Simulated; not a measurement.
# GeW2: a trial structure relaxed

The task: take a trial cell of GeW2 to zero force and stress.

Method: DFT PBE, scalar-relativistic, plane waves, PAW.

2 further runs of the same task are left out: 1 that didn't finish, 1 set aside as unsound or not needed.

### Step 1. Starting point

The structure is tetragonal, space group P4/nmm (No. 129). Conventional cell: a = 3.755 Å, b = 3.755 Å, c = 6.632 Å, α = 90.00°, β = 90.00°, γ = 90.00°. Ge (site symmetry 4mm) is surrounded by 9 W at 2.62 to 2.68 Å. W (site symmetry -4m2) has 4 Ge at 2.62 Å and 8 W at 2.66 to 2.86 Å in its first shell of neighbours. W (site symmetry 4mm) is surrounded by 5 Ge at 2.65 to 2.68 Å and 4 W at 2.86 Å.

Structure file:

```cif
data_structure
_symmetry_space_group_name_H-M 'P 1'
_symmetry_Int_Tables_number 1
_cell_length_a 3.7554
_cell_length_b 3.7554
_cell_length_c 6.6318
_cell_angle_alpha 90.000
_cell_angle_beta 90.000
_cell_angle_gamma 90.000
_cell_volume 93.53
loop_
_atom_site_label
_atom_site_type_symbol
_atom_site_fract_x
_atom_site_fract_y
_atom_site_fract_z
_atom_site_occupancy
Ge1 Ge 0.50000 0.00000 0.27500 1
Ge2 Ge 0.00000 0.50000 0.72500 1
W1 W 0.00000 0.00000 0.00000 1
W2 W 0.50000 0.50000 0.00000 1
W3 W 0.50000 0.00000 0.67500 1
W4 W 0.00000 0.50000 0.32500 1
```

Recipe of the guess: species swapped into a database cell of Cr2As (P4/nmm, No. 129), with W on the Cr sites and Ge on the As sites. Its size is a rough estimate.

### Step 2. A first look at the guess

input.yaml

```yaml
crystal:
  lattice:
    - [3.75543939, 0.0, 0.0]
    - [0.0, 3.75543939, 0.0]
    - [0.0, 0.0, 6.6317905]
  atoms:
    - { symbol: Ge, position: [0.5, 0.0, 0.27500001] }
    - { symbol: Ge, position: [0.0, 0.5, 0.72499999] }
    - { symbol: W, position: [0.0, 0.0, 0.0] }
    - { symbol: W, position: [0.5, 0.5, 0.0] }
    - { symbol: W, position: [0.5, 0.0, 0.67500001] }
    - { symbol: W, position: [0.0, 0.5, 0.32499999] }
basis:
  ecutwfc: 420
kpoints:
  mp_grid: { grid: [4, 4, 4] }
hamiltonian:
  xc: pbe
scf:
  occupations: { method: gaussian, width: 0.1 }
  lower_state_search: "off"
output:
  forces: true
  stress: true
  eigenvalues: true
```

Command:

```console
$ dft run input.yaml --threads 1 --pin off --max-ram 2560MiB --backend cpu --events-out ev --progress --plain --runs-dir out
```

The session goes on with these runs: a loose first relaxation; final relaxation.

**Question.** What will these runs give? Wanted: conventional cell; volume; energy over the elements; gap on the mesh.

The runs gave:

| quantity | value |
| --- | --- |
| symmetry at the end (tolerance 0.05 Å) | space group P4/nmm (No. 129) |
| conventional cell | a = 3.767 Å, b = 3.767 Å, c = 6.823 Å, α = 90.00°, β = 90.00°, γ = 90.00° |
| volume | 16.13 Å³/atom |
| energy over the elements | +0.35 eV/atom |
| gap on the mesh | none (metal) |

What this shows: The space group P4/nmm (No. 129) is kept, and the volume per atom grows by 3.5 % from the first guess. With a positive formation energy it can't be a ground state. No finished test with a distortion of lower symmetry is shown, so the end may be a saddle point. The runs treat W without spin-orbit coupling.

Wall times with 6 atoms in the input, where recorded: PBE single point, 11 s; PBE cell relaxation (2 runs), 71 s to 4.1 min each. They ran on one thread of Intel Xeon at 2.5 GHz (Skylake/Cascade Lake). Each time covers all that its run computed. The hosts were shared, so the times are rough. The program was a development build.
